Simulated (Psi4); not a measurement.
**SnH3F (SnFH3) at M06-L/def2-TZVPD (core potential, sweep point 8)**

Aim: the vertical ionisation energy of SnH3F (SnFH3) at M06-L/def2-TZVPD (core potential, sweep point 8), from 2 runs. 

Program for the calculation: Psi4 1.11.

7 further runs of the same task are left out: 6 that didn't finish, 1 set aside as unsound or not needed.

## Step 1: The molecule

SnH3F: 5 atoms, total charge 0, spin state singlet. SMILES: `[H][Sn]([H])([H])[F]`. The shape comes from GFN2-xTB, which is rough for such elements, and wasn't checked as a minimum.

Bond lengths: Sn1–F2 1.924 Å, Sn1–H3 1.664 Å, Sn1–H4 1.662 Å, Sn1–H5 1.663 Å. Angles: F2–Sn1–H3 102.5°, F2–Sn1–H4 102.8°, F2–Sn1–H5 102.6°, H3–Sn1–H4 115.3°, H3–Sn1–H5 115.3°, H4–Sn1–H5 115.5°.

## Step 2: The energy at M06-L/def2-TZVPD (core potential, sweep point 8)

File input.dat:

```
memory 1600 MB

molecule geom {
  0 1
  Sn    -0.002590     0.002420    -0.166930
  F      0.011740    -0.019270     1.757340
  H      1.619230     0.010970    -0.538180
  H     -0.817750     1.408460    -0.512480
  H     -0.810630    -1.402580    -0.539750
  units angstrom
  symmetry c1
}

set {
  basis                def2-TZVPD
  puream               true
  scf_type             pk
  dft_radial_points    99
  dft_spherical_points 590
}

e = energy("m06-l")
print_variables()
```

Command:

```sh
$ psi4 -n 1 input.dat output.dat
```

output.dat (excerpt; [...] marks lines left out):

```text
[...]
    !!!  WARNING: ECP capability is in beta. Please check occupations closely.  !!!
[...]
  Running in c1 symmetry.
[...]
  Nuclear repulsion =   81.108187405707227
[...]
  Multiplicity = 1
[...]
  Nalpha       = 17
  Nbeta        = 17
[...]
    Number of basis functions: 123
[...]
   @RKS iter   1:  -315.88580987022897   -1.12590e+00   6.60640e-03 ADIIS/DIIS
[...]
   @RKS iter   8:  -316.13910742063081   -2.52893e-07   8.59053e-07 DIIS
[...]
    Orbital Energies [Eh]
    ---------------------
    Doubly Occupied:
       1A    -24.429660     2A     -5.027567     3A     -3.384146
       4A     -3.379002     5A     -3.378992     6A     -1.101150
       7A     -0.986466     8A     -0.986452     9A     -0.983547
      10A     -0.983528    11A     -0.973020    12A     -0.496122
      13A     -0.349711    14A     -0.345950    15A     -0.345776
      16A     -0.299916    17A     -0.299696
[...]
  @RKS Final Energy:  -316.13910742063081
   => Energetics <=
    Nuclear Repulsion Energy =             81.1081874057072270
    One-Electron Energy =                -679.7603831722922223
    Two-Electron Energy =                 312.3892974519104655
    DFT Exchange-Correlation Energy =     -29.8762091059562458
    Empirical Dispersion Energy =           0.0000000000000000
    VV10 Nonlocal Energy =                  0.0000000000000000
    Total Energy =                       -316.1391074206308076
[...]
 Multipole Moments:
 ------------------------------------------------------------------------------------
     Multipole            Electronic (a.u.)      Nuclear  (a.u.)        Total (a.u.)
 ------------------------------------------------------------------------------------
 L = 1.  Multiply by 2.5417464519 to convert [e a0] to [Debye]
 Dipole X            :         -0.1305437            0.1184903           -0.0120533
 Dipole Y            :          0.1829757           -0.1685951            0.0143806
 Dipole Z            :        -15.7403821           14.6148905           -1.1254916
 Magnitude           :                                                    1.1256481
[...]
```

It took 52 s on 1 thread of Intel Xeon at 2.70GHz, shared host; peak memory 0.78 GiB.

## Step 3: The doublet cation at the same level

File input.inp:

```
memory 1600 MB

molecule system {
  1 2
  Sn    -0.002590     0.002420    -0.166930
  F      0.011740    -0.019270     1.757340
  H      1.619230     0.010970    -0.538180
  H     -0.817750     1.408460    -0.512480
  H     -0.810630    -1.402580    -0.539750
  symmetry c1
}

set globals {
  reference            uks
  puream               true
  scf_type             pk
  dft_radial_points    99
  dft_spherical_points 590
  maxiter              100
}

energy('m06-l/def2-TZVPD')
```

Command:

```sh
$ psi4 input.inp input.out -n 1
```

input.out (excerpt; [...] marks lines left out):

```text
[...]
    !!!  WARNING: ECP capability is in beta. Please check occupations closely.  !!!
[...]
  Running in c1 symmetry.
[...]
  Nuclear repulsion =   81.108187405707227
[...]
  Multiplicity = 2
[...]
  Nalpha       = 17
  Nbeta        = 16
[...]
    Number of basis functions: 123
[...]
   @UKS iter   1:  -315.55261571842971   -7.92704e-01   5.50165e-03 ADIIS/DIIS
[...]
   @UKS iter  31:  -315.71608046265982   -1.11439e-07   1.32947e-07 DIIS
[...]
   @S^2 Observed:                7.578489549E-01
[...]
    Orbital Energies [Eh]
    ---------------------
    Alpha Occupied:
       1A    -24.753256     2A     -5.301186     3A     -3.657723
       4A     -3.655613     5A     -3.649095     6A     -1.409348
       7A     -1.263708     8A     -1.258581     9A     -1.258214
      10A     -1.254258    11A     -1.247613    12A     -0.771662
      13A     -0.657814    14A     -0.638722    15A     -0.624088
      16A     -0.600291    17A     -0.561476
    Alpha Virtual:
      18A     -0.268307    19A     -0.251754    20A     -0.191852
      21A     -0.190638    22A     -0.135354    23A     -0.106489
      24A     -0.101000    25A     -0.097234    26A     -0.088830
[...]
  @UKS Final Energy:  -315.71608046265982
   => Energetics <=
    Nuclear Repulsion Energy =             81.1081874057072270
    One-Electron Energy =                -670.2941041886808762
    Two-Electron Energy =                 303.0017414682794197
    DFT Exchange-Correlation Energy =     -29.5319051479655812
    Empirical Dispersion Energy =           0.0000000000000000
    VV10 Nonlocal Energy =                  0.0000000000000000
    Total Energy =                       -315.7160804626598178
[...]
 Multipole Moments:
 ------------------------------------------------------------------------------------
     Multipole            Electronic (a.u.)      Nuclear  (a.u.)        Total (a.u.)
 ------------------------------------------------------------------------------------
 L = 1.  Multiply by 2.5417464519 to convert [e a0] to [Debye]
 Dipole X            :         -0.2644061            0.1184903           -0.1459157
 Dipole Y            :         -0.1253992           -0.1685951           -0.2939943
 Dipole Z            :        -15.6508926           14.6148905           -1.0360021
 Magnitude           :                                                    1.0867495
[...]
```

Run time: 2.8 min. Hardware: 1 thread of Intel Xeon at 2.70GHz, shared host; peak memory 0.78 GiB.

## Step 4: Summary of results

Level: M06-L/def2-TZVPD (core potential, sweep point 8).

```
                                          quantity          value
                       singlet SnH3F: total energy  -316.13911 Eh
                      singlet SnH3F: dipole moment         2.86 D
                        singlet SnH3F: HOMO energy       -8.16 eV
                        singlet SnH3F: LUMO energy       -1.06 eV
                      singlet SnH3F: HOMO–LUMO gap        7.10 eV
                      doublet cation: total energy  -315.71608 Eh
doublet cation: HOMO energy (highest over α and β)      -14.86 eV
 doublet cation: LUMO energy (lowest over α and β)      -14.82 eV
                              doublet cation: ⟨S²⟩          0.758
vertical ionisation energy (to the doublet cation)      11.511 eV
```

Removing an electron at fixed nuclei costs 11.51 eV (1111 kJ/mol). −ε(HOMO) before ionisation, 8.16 eV, is 3.36 eV below this ionisation energy.
